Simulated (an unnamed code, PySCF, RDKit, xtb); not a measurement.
# TaN3H6S: which of the isomers drawn lies lowest?

Which of a sample of isomers of TaN3H6S is the most stable in the gas at 298.15 K, and what are its properties? The sample is small against all isomers, and the most stable one of this formula need not be in it. One structure proposed beforehand is put among the starts (marked given), to see whether the search confirms or beats it.

Plan: many cheap relaxations first (GFN2-xTB), then density-functional screening, relaxation at PBE0-D4/def2-SVP, vibrations (at GFN2-xTB) and a final energy. The numbers are computed, not measured.

1 further run of the same task is left out (set aside as unsound or not needed).

## 1. Possible bonding patterns

Isomers were drawn by moving bonds and hydrogen atoms under normal valences; this is a sample, not all of them. O–O, O–halogen and N–halogen bonds and N–N–N chains are not drawn. That gives 1 candidate.

| label | SMILES | spin |
| --- | --- | --- |
| c371 | [NH2][Ta]([NH2])([NH2])=[S] | singlet |

Candidates are built by distance geometry, with a force field where one applies, in up to four conformers (letters a to d). 6 more come from a given structure, shaken or with two atoms exchanged.

## 2. Search with GFN2-xTB

All 8 starts are relaxed the same way. One of them, c737 (given structure shaken), in full:

start.xyz

```xyz
11
c737
N     -1.733040     1.220355    -0.139563
N      0.762335    -1.943510     0.612438
N      1.250820     0.093535    -1.956593
S      1.453109     1.050083     2.079253
Ta     0.388647     0.726776     0.225039
H     -2.016193     0.825640    -0.544546
H     -2.349236     0.684726     0.877383
H      0.566463    -2.356939     1.945928
H     -0.157473    -2.087757     0.542974
H      0.913508     1.241646    -1.443041
H      0.590859     0.773647    -2.130163
```

The run is started by

```sh
xtb start.xyz --gfn 2 --opt
```

The program printed, shortened:

```text
* xtb version 6.7.1
[...]
          :  # basis functions                  38          :
[...]
          :  # electrons                        32          :
[...]
          :  Hamiltonian                  GFN2-xTB          :
[...]
          :  net charge                          0          :
          :  unpaired electrons                  0          :
[...]
   *** convergence criteria satisfied after 21 iterations ***
[...]
   *** GEOMETRY OPTIMIZATION CONVERGED AFTER 38 ITERATIONS ***
[...]
   *** convergence criteria satisfied after 3 iterations ***
[...]
         ::                     SUMMARY                     ::
         :::::::::::::::::::::::::::::::::::::::::::::::::::::
         :: total energy             -16.987404659586 Eh    ::
         :: gradient norm              0.000728157267 Eh/a0 ::
         :: HOMO-LUMO gap              2.395976271431 eV    ::
         ::.................................................::
         :: SCC energy               -17.128062328237 Eh    ::
         :: -> isotropic ES            0.065265802053 Eh    ::
         :: -> anisotropic ES          0.000767769218 Eh    ::
         :: -> anisotropic XC          0.004200748418 Eh    ::
         :: -> dispersion             -0.007095224615 Eh    ::
         :: repulsion energy           0.140657668652 Eh    ::
         :: add. restraining           0.000000000000 Eh    ::
         :: total charge               0.000000000000 e     ::
         :::::::::::::::::::::::::::::::::::::::::::::::::::::
[...]
        16        2.0000           -0.3618349              -9.8460 (HOMO)
        17                         -0.2737844              -7.4501 (LUMO)
[...]
     #   Z          covCN         q      C6AA      α(0)
     1   7 N        2.489    -0.464    32.292     8.439
     2   7 N        2.489    -0.464    32.286     8.438
     3   7 N        2.489    -0.464    32.292     8.439
     4  16 S        0.829    -0.365   154.917    21.053
     5  73 Ta       3.157     0.750   279.246    35.221
     6   1 H        0.864     0.160     1.333     1.808
     7   1 H        0.863     0.176     1.239     1.743
     8   1 H        0.863     0.176     1.238     1.743
     9   1 H        0.863     0.160     1.332     1.808
    10   1 H        0.863     0.176     1.239     1.744
    11   1 H        0.864     0.160     1.333     1.809
[...]
     #   Z sym  total        # sym  WBO       # sym  WBO       # sym  WBO
 ---------------------------------------------------------------------------
     1   7 N    3.185 --     5 Ta   1.110     6 H    0.932     7 H    0.925
     2   7 N    3.185 --     5 Ta   1.111     9 H    0.932     8 H    0.925
     3   7 N    3.185 --     5 Ta   1.111    11 H    0.932    10 H    0.925
     4  16 S    2.474 --     5 Ta   2.250
     5  73 Ta   5.815 --     4 S    2.250     3 N    1.111     2 N    1.111
                             1 N    1.110
     6   1 H    0.974 --     1 N    0.932
     7   1 H    0.969 --     1 N    0.925
     8   1 H    0.969 --     2 N    0.925
     9   1 H    0.974 --     2 N    0.932
    10   1 H    0.969 --     3 N    0.925
    11   1 H    0.974 --     3 N    0.932
 ---------------------------------------------------------------------------
[...]
molecular dipole:
                 x           y           z       tot (Debye)
 q only:       -0.693      -0.724      -0.996
   full:       -1.233      -1.288      -1.780       6.404
molecular quadrupole (traceless):
[...]
          | TOTAL ENERGY              -16.987404659586 Eh   |
          | GRADIENT NORM               0.000728157267 Eh/α |
          | HOMO-LUMO GAP               2.395976271431 eV   |
           -------------------------------------------------
[...]
```

## 3. Distinct minima at GFN2-xTB

8 of the 8 relaxations converged; 5 ended on a minimum already found. 3 distinct structures remain:

| label | start | SMILES after | spin | energy (kcal/mol) | note |
| --- | --- | --- | --- | --- | --- |
| c371a | given | [NH2][Ta]([NH2])([NH2])=[S] | singlet | 0.0 |  |
| c224 | altered | [NH2][N]1([NH2])[S][TaH2]1 ‡ | singlet | 59.5 |  |
| c260 | altered | [N][Ta]([NH2])[NH2].[SH2] ‡ | singlet | 76.7 | loosely bound |

‡ marks the bonded skeleton alone, with all bonds drawn single: no Lewis structure was assigned that passes a check against the bond lengths.

## 4. Screening with a density functional

A choice of the minima (the low ones first, few conformers of a pattern, up to a cap) and the lowest that fell apart get a single point at r2SCAN-D4/def2-SVP on the tight-binding geometry. The lowest singlets are also tried as triplets at the same geometry (label ending in t). The first, c371a:

input.yaml

```yaml
crystal:
  periodic: [false, false, false]
  atoms:
    - {symbol: "N", position_ang: [-1.713845, 0.859171, 0.256634]}
    - {symbol: "N", position_ang: [0.385918, -1.641160, 0.974477]}
    - {symbol: N, position_ang: [1.021162, 0.384695, -1.605606]}
    - {symbol: S, position_ang: [1.310679, 1.528634, 1.526332]}
    - {symbol: Ta, position_ang: [0.152109, 0.167422, 0.173550]}
    - {symbol: H, position_ang: [-2.045622, 1.653592, 0.795347]}
    - {symbol: H, position_ang: [-2.515741, 0.476308, -0.235265]}
    - {symbol: H, position_ang: [0.918260, -1.874941, 1.806739]}
    - {symbol: H, position_ang: [-0.010418, -2.507004, 0.620958]}
    - {symbol: H, position_ang: [1.810314, 0.983375, -1.828926]}
    - {symbol: H, position_ang: [0.752486, -0.087293, -2.463642]}
basis:
  gaussian:
    orbitals: def2-SVP
hamiltonian:
  xc: {name: r2SCAN}
  dispersion: d4
scf:
  lower_state_search: off
output:
  orbitals: {seedname: orbitals}
```

The run is started by

```sh
dft run input.yaml --threads 2 --pin off --max-ram 5220MiB --events-out events.jsonl --progress --plain --runs-dir runs
```

The program printed, shortened:

```text
Warning: RAYON_NUM_THREADS=2 ignored (pool sized by the plan → 2); use --threads N
Functional definition: r2SCAN
  name "r2SCAN"
[...]
1373 factors; their error is unknown
[...]
mean field -16950.21897415 eV, -622.9090580290 hartree, gradient 1.1e-6 eV, S^2 0.000000; 0 other end points of the search recorded, 0 dependent functions left out
reference -16950.21899556 eV, -622.9090588159 hartree; 28, 28 occupied and 94, 94 virtual orbitals, 1373 factors
Total energy: -16950.28638616 eV, -622.9115353746 hartree
Checks for a lower state left out: stability, starts, cluster_reference, orbital_swaps, neighbouring_geometries, increment
```

It took 1.2 s on 2 threads of AMD EPYC 9R45 (Zen 5), shared host; peak memory 0.18 GiB.

Relative energies in kcal/mol, each column from its lowest structure that stays in one piece:

| label | SMILES | spin | GFN2-xTB | r2SCAN-D4/def2-SVP |
| --- | --- | --- | --- | --- |
| c371a | [NH2][Ta]([NH2])([NH2])=[S] | singlet | 0.0 | 0.0 |
| c371at | [NH2][Ta]([NH2])([NH2])=[S] | triplet | – | 87.1 |
| c260 | [N][Ta]([NH2])[NH2].[SH2] ‡ | singlet | 76.7 | 103.8 |
| c260t | [N][Ta]([NH2])[NH2].[SH2] ‡ | triplet | – | 137.1 |
| c224t | [NH2][N]1([NH2])[S][TaH2]1 ‡ | triplet | – | 216.3 |
| c224 | [NH2][N]1([NH2])[S][TaH2]1 ‡ | singlet | 59.5 | 235.1 |

‡ marks the bonded skeleton alone, with all bonds drawn single: no Lewis structure was assigned that passes a check against the bond lengths.

## 5. Refinement at PBE0-D4/def2-SVP

3 candidates are relaxed at PBE0-D4/def2-SVP (chosen among the lowest in one piece, with other spins of them). The first, c371a:

Changes to input.yaml since step 4:

```diff
@@ -3,5 +3,5 @@
   atoms:
-    - {symbol: "N", position_ang: [-1.713845, 0.859171, 0.256634]}
-    - {symbol: "N", position_ang: [0.385918, -1.641160, 0.974477]}
-    - {symbol: N, position_ang: [1.021162, 0.384695, -1.605606]}
+    - {symbol: N, position_ang: [-1.713845, 0.859171, 0.256634]}
+    - {symbol: N, position_ang: [0.385918, -1.641160, 0.974477]}
+    - {symbol: "N", position_ang: [1.021162, 0.384695, -1.605606]}
     - {symbol: S, position_ang: [1.310679, 1.528634, 1.526332]}
@@ -18,7 +18,7 @@
 hamiltonian:
-  xc: {name: r2SCAN}
+  xc: {name: PBE0}
   dispersion: d4
 scf:
-  lower_state_search: off
-output:
-  orbitals: {seedname: orbitals}
+  lower_state_search: "off"
+relax:
+  f_tol: 0.006
```

The run is started by

```sh
dft run input.yaml --threads 2 --pin off --max-ram 5220MiB --events-out events.jsonl --progress --plain --runs-dir runs
```

The program printed, shortened:

```text
Warning: RAYON_NUM_THREADS=2 ignored (pool sized by the plan → 2); use --threads N
[...]
Functional definition: PBE0
  name "PBE0"
[...]
1327 factors; integrals over basis functions are off by at most 2.7e-4 eV
[...]
mean field -16943.09917749 eV, -622.6474103277 hartree, gradient 2.1e-6 eV, S^2 0.000000; 0 other end points of the search recorded, 0 dependent functions left out
[...]
reference -16943.09922639 eV, -622.6474121245 hartree; 28, 28 occupied and 94, 94 virtual orbitals, 1327 factors
relax step   1: F+E_penalty+E_count = -16943.33061666 eV  Δ(F+E_penalty+E_count) = +0.000e0 eV  max|allowed force component| = 1.977e0 eV/Å  Δτ_max = 0.0000 Å  (18 SCF iters, accepted)
[...]
relax step   4: F+E_penalty+E_count = -16943.53214639 eV  Δ(F+E_penalty+E_count) = -2.378e-3 eV  max|allowed force component| = 6.743e-2 eV/Å  Δτ_max = 0.0183 Å  (22 SCF iters, accepted)
[...]
Atom 2 at     0.945690     0.367708    -1.572913 Å, force     0.000061    -0.000433     0.000151 eV/Å
Atom 3 at     1.363680     1.590294     1.588181 Å, force     0.000930     0.000997     0.000959 eV/Å
Atom 4 at     0.236486     0.265667     0.271383 Å, force    -0.001634    -0.001430    -0.001665 eV/Å
Atom 5 at    -2.132954     1.334237     0.969092 Å, force     0.000698    -0.000395     0.000212 eV/Å
Atom 6 at    -2.273708     0.730149    -0.572129 Å, force     0.000030    -0.000016     0.000164 eV/Å
Atom 7 at     1.110707    -1.960231     1.505772 Å, force    -0.000181     0.000824    -0.000225 eV/Å
Atom 8 at    -0.375805    -2.289664     0.841053 Å, force     0.000011     0.000063    -0.000120 eV/Å
Atom 9 at     1.492446     1.142310    -1.941471 Å, force    -0.000180    -0.000006     0.000707 eV/Å
Atom 10 at     0.996572    -0.419583    -2.214872 Å, force     0.000055     0.000089     0.000070 eV/Å
Dipole moment:    -0.518514    -0.609236    -0.605858 e Å
Checks for a lower state left out: stability, starts, cluster_reference, orbital_swaps, neighbouring_geometries, increment
```

It took 20 s on 2 threads of AMD EPYC 9R45 (Zen 5), shared host; peak memory 0.28 GiB.

Energy change by step (eV): 0.0000, -0.1176, -0.1992, -0.2015, -0.2023, -0.2030, -0.2251, -0.2663, -0.2640, -0.2710, -0.2731, -0.2749, -0.2749, -0.2750.

After the run. Bond lengths: N1–Ta5 1.979 Å, N2–Ta5 1.979 Å, N3–Ta5 1.979 Å, S4–Ta5 2.182 Å, N1–H6 1.017 Å, N1–H7 1.017 Å, N2–H8 1.017 Å, N2–H9 1.017 Å, N3–H10 1.017 Å, N3–H11 1.017 Å. Some angles: N1–Ta5–N2 108.7°, N1–Ta5–N3 108.7°, N1–Ta5–S4 110.3°, N2–Ta5–N3 108.7°, N2–Ta5–S4 110.3°, N3–Ta5–S4 110.3°, Ta5–N1–H6 124.7°, Ta5–N1–H7 124.5°, Ta5–N2–H8 124.7°, Ta5–N2–H9 124.5°.

## 6. After refinement

| label | spin | r2SCAN-D4/def2-SVP (kcal/mol) | PBE0-D4/def2-SVP, relaxed (kcal/mol) | time | note |
| --- | --- | --- | --- | --- | --- |
| c371a | singlet | 0.0 | 0.0 | 20 s |  |
| c371at | triplet | 87.1 | 61.7 | 2 min |  |
| c260 | singlet | 103.8 | 79.1 | 36 s | rearranged to [N][Ta]([NH2])([NH2])[SH2] ‡ |

‡ marks the bonded skeleton alone, with all bonds drawn single: no Lewis structure was assigned that passes a check against the bond lengths.

c371a: Bond lengths: N1–Ta5 1.979 Å, N2–Ta5 1.979 Å, N3–Ta5 1.979 Å, S4–Ta5 2.182 Å, N1–H6 1.017 Å, N1–H7 1.017 Å, N2–H8 1.017 Å, N2–H9 1.017 Å, N3–H10 1.017 Å, N3–H11 1.017 Å. Some angles: N1–Ta5–N2 108.7°, N1–Ta5–N3 108.7°, N1–Ta5–S4 110.3°, N2–Ta5–N3 108.7°, N2–Ta5–S4 110.3°, N3–Ta5–S4 110.3°, Ta5–N1–H6 124.7°, Ta5–N1–H7 124.5°, Ta5–N2–H8 124.7°, Ta5–N2–H9 124.5°.

c371at: Bond lengths: N1–Ta5 1.987 Å, N2–Ta5 1.987 Å, N3–Ta5 1.986 Å, S4–Ta5 2.392 Å, N1–H6 1.021 Å, N1–H7 1.017 Å, N2–H8 1.021 Å, N2–H9 1.017 Å, N3–H10 1.017 Å, N3–H11 1.021 Å. Some angles: N1–Ta5–N2 126.8°, N1–Ta5–N3 102.8°, N1–Ta5–S4 102.0°, N2–Ta5–N3 102.8°, N2–Ta5–S4 101.5°, N3–Ta5–S4 123.4°, Ta5–N1–H6 122.5°, Ta5–N1–H7 128.3°, Ta5–N2–H8 122.5°, Ta5–N2–H9 128.3°.

c260: Bond lengths: N1–Ta5 2.008 Å, N2–Ta5 1.704 Å, N3–Ta5 2.008 Å, S4–Ta5 2.697 Å, N1–H6 1.019 Å, N1–H7 1.016 Å, S4–H8 1.354 Å, S4–H9 1.354 Å, N3–H10 1.016 Å, N3–H11 1.019 Å. Some angles: N1–Ta5–N2 104.7°, N1–Ta5–N3 120.3°, N1–Ta5–S4 113.7°, N2–Ta5–N3 104.7°, N2–Ta5–S4 95.6°, N3–Ta5–S4 113.7°, Ta5–N1–H6 125.0°, Ta5–N1–H7 124.8°, Ta5–N3–H10 124.8°, Ta5–N3–H11 125.1°.

## 7. Are they minima? Harmonic frequencies

The lowest few in one piece go on as finalists. In this search the thermal terms come from GFN2-xTB at its own nearest minimum. The first, c371a:

start.xyz

```xyz
11
c371a
N     -1.671995     0.787104     0.245939
N      0.374182    -1.605191     0.900562
N      0.945690     0.367708    -1.572913
S      1.363680     1.590294     1.588181
Ta     0.236486     0.265667     0.271383
H     -2.132954     1.334237     0.969092
H     -2.273708     0.730149    -0.572129
H      1.110707    -1.960231     1.505772
H     -0.375805    -2.289664     0.841053
H      1.492446     1.142310    -1.941471
H      0.996572    -0.419583    -2.214872
```

The run is started by

```sh
xtb start.xyz --gfn 2 --ohess tight
```

The program printed, shortened:

```text
* xtb version 6.7.1
[...]
          :  # basis functions                  38          :
[...]
          :  # electrons                        32          :
[...]
          :  Hamiltonian                  GFN2-xTB          :
[...]
          :  net charge                          0          :
          :  unpaired electrons                  0          :
[...]
   *** convergence criteria satisfied after 15 iterations ***
[...]
   *** GEOMETRY OPTIMIZATION CONVERGED AFTER 23 ITERATIONS ***
[...]
   *** convergence criteria satisfied after 3 iterations ***
[...]
         ::                     SUMMARY                     ::
         :::::::::::::::::::::::::::::::::::::::::::::::::::::
         :: total energy             -16.987416311307 Eh    ::
         :: gradient norm              0.000435946458 Eh/a0 ::
         :: HOMO-LUMO gap              2.405393240979 eV    ::
         ::.................................................::
         :: SCC energy               -17.127950330999 Eh    ::
         :: -> isotropic ES            0.065252760680 Eh    ::
         :: -> anisotropic ES          0.000763550247 Eh    ::
         :: -> anisotropic XC          0.004206467329 Eh    ::
         :: -> dispersion             -0.007095559398 Eh    ::
         :: repulsion energy           0.140534019692 Eh    ::
         :: add. restraining           0.000000000000 Eh    ::
         :: total charge              -0.000000000000 e     ::
         :::::::::::::::::::::::::::::::::::::::::::::::::::::
[...]
        16        2.0000           -0.3619193              -9.8483 (HOMO)
        17                         -0.2735226              -7.4429 (LUMO)
[...]
molecular dipole:
                 x           y           z       tot (Debye)
 q only:       -0.728      -0.856      -0.851
   full:       -1.300      -1.528      -1.519       6.396
molecular quadrupole (traceless):
[...]
          | TOTAL ENERGY              -16.987416311304 Eh   |
          | TOTAL ENTHALPY            -16.905220077310 Eh   |
          | TOTAL FREE ENERGY         -16.951372571825 Eh   |
          | GRADIENT NORM               0.000436018308 Eh/α |
[...]
```

## 8. Zero-point energy and free-energy terms

As xtb prints them, at 298.15 K, with its own treatment of low modes:

| label | SMILES | spin | lowest mode (cm⁻¹) | zero-point (kcal/mol) | G − E (kcal/mol) |
| --- | --- | --- | --- | --- | --- |
| c371a | [NH2][Ta]([NH2])([NH2])=[S] | singlet | 102 | 44.5 | 22.6 |
| c371at | [NH2][Ta]([NH2])([NH2])[S] ‡ | triplet | 97i | 44.2 | 21.9 |
| c260 | [N][Ta]([NH2])([NH2])[SH2] ‡ | singlet | 26 | 41.1 | 17.5 |

‡ marks the bonded skeleton alone, with all bonds drawn single: no Lewis structure was assigned that passes a check against the bond lengths.

c371at keeps an imaginary mode, so the thermal terms were not taken at a true minimum.

## 9. Last filter: a higher level

Single points at CCSD(T)/def2-SVP + MP2/def2-TZVPP - MP2/def2-SVP on the refined geometries decide the order.

c371a, CCSD(T)/def2-SVP:

input.yaml

```yaml
basis:
  gaussian:
    orbitals: def2-SVP
crystal:
  periodic: [false, false, false]
  atoms:
    - {symbol: "N", position_ang: [-1.671995, 0.787104, 0.245939]}
    - {symbol: "N", position_ang: [0.374182, -1.605191, 0.900562]}
    - {symbol: "N", position_ang: [0.945690, 0.367708, -1.572913]}
    - {symbol: S, position_ang: [1.363680, 1.590294, 1.588181]}
    - {symbol: Ta, position_ang: [0.236486, 0.265667, 0.271383]}
    - {symbol: H, position_ang: [-2.132954, 1.334237, 0.969092]}
    - {symbol: H, position_ang: [-2.273708, 0.730149, -0.572129]}
    - {symbol: H, position_ang: [1.110707, -1.960231, 1.505772]}
    - {symbol: H, position_ang: [-0.375805, -2.289664, 0.841053]}
    - {symbol: H, position_ang: [1.492446, 1.142310, -1.941471]}
    - {symbol: H, position_ang: [0.996572, -0.419583, -2.214872]}
correlation:
  method: ccsd_t
  frozen_orbitals: {H: 0, Ta: 0, "N": 1, S: 5}
```

The run is started by

```sh
dft run input.yaml --threads 2 --pin off --max-ram 5220MiB --events-out events.jsonl --progress --plain --runs-dir runs
```

The program printed, shortened:

```text
Warning: RAYON_NUM_THREADS=2 ignored (pool sized by the plan → 2); use --threads N
Functional definition: HF
  name "HF"
[...]
1216 factors; integrals over basis functions are off by at most 1.3e-3 eV
[...]
mean field -16889.09652887 eV, -620.6628495953 hartree, gradient 1.7e-6 eV, S^2 0.000000; 0 other end points of the search recorded, 0 dependent functions left out
8 core orbitals not correlated: weight in the atoms' cores, before any rotation towards them, 1.000 or more for the frozen orbitals, at most 0.000 for the correlated occupied ones
reference -16889.09652887 eV, -620.6628495953 hartree; 20, 20 occupied and 94, 94 virtual orbitals, 1216 factors
second order -25.83047910 eV of doubles, -0.00000000 eV of singles
cycle   1  -25.15279663 eV  change    6.8e-1 eV  update   2.1e-1
[...]
cycle  10  -26.25237353 eV  change    2.1e-5 eV  update   3.9e-5
perturbative correction -1.10236661 eV, -0.0405112259 hartree
Total energy: -16916.45126902 eV, -621.6681177538 hartree
```

It took 11 s on 2 threads of AMD EPYC 9R45 (Zen 5), shared host; peak memory 0.82 GiB.

## 10. c371a at MP2/def2-TZVPP

Changes to input.yaml since step 9:

```diff
@@ -1,4 +1 @@
-basis:
-  gaussian:
-    orbitals: def2-SVP
 crystal:
@@ -7,3 +4,3 @@
     - {symbol: "N", position_ang: [-1.671995, 0.787104, 0.245939]}
-    - {symbol: "N", position_ang: [0.374182, -1.605191, 0.900562]}
+    - {symbol: N, position_ang: [0.374182, -1.605191, 0.900562]}
     - {symbol: "N", position_ang: [0.945690, 0.367708, -1.572913]}
@@ -17,4 +14,5 @@
     - {symbol: H, position_ang: [0.996572, -0.419583, -2.214872]}
-correlation:
-  method: ccsd_t
-  frozen_orbitals: {H: 0, Ta: 0, "N": 1, S: 5}
+basis:
+  gaussian: {orbitals: def2-TZVPP}
+magnetization: {spin_polarized: false, initial_magnetization: 0}
+correlation: {method: mp2, frozen_orbitals: {H: 0, Ta: 0, "N": 1, S: 5}}
```

The run is started by

```sh
dft run input.yaml --threads 2 --pin off --max-ram 5220MiB --events-out events.jsonl --progress --plain --runs-dir runs
```

The program printed:

```text
Warning: RAYON_NUM_THREADS=2 ignored (pool sized by the plan → 2); use --threads N
[... 2 set-up lines as earlier in the session ...]
  exchange = exact_x
  correlation = 0
1641 factors; integrals over basis functions are off by at most 1.0e-3 eV
mean field evaluation 1: about -16890.8903 eV, gradient 6.3e1 eV
mean field evaluation 2: about -16891.0807 eV, gradient 6.3e1 eV
mean field evaluation 4: about -16898.8503 eV, gradient 8.2e0 eV
mean field evaluation 8: about -16899.0608 eV, gradient 8.1e-1 eV
mean field evaluation 16: about -16899.0631 eV, gradient 1.8e-6 eV
mean field -16899.06306127 eV, -621.0291129053 hartree, gradient 1.7e-6 eV, S^2 0.000000; 0 other end points of the search recorded, 0 dependent functions left out
8 core orbitals not correlated: weight in the atoms' cores, before any rotation towards them, 1.000 or more for the frozen orbitals, at most 0.000 for the correlated occupied ones
reference -16899.06306127 eV, -621.0291129053 hartree; 20, 20 occupied and 247, 247 virtual orbitals, 1641 factors
second order -33.70376835 eV of doubles, -0.00000000 eV of singles
Total energy: -16932.76682962 eV, -622.2677035468 hartree
```

Run time: 3.9 s. Hardware: 2 threads of AMD EPYC 9R45 (Zen 5), shared host; peak memory 0.73 GiB.

[end of part 1 of 2]
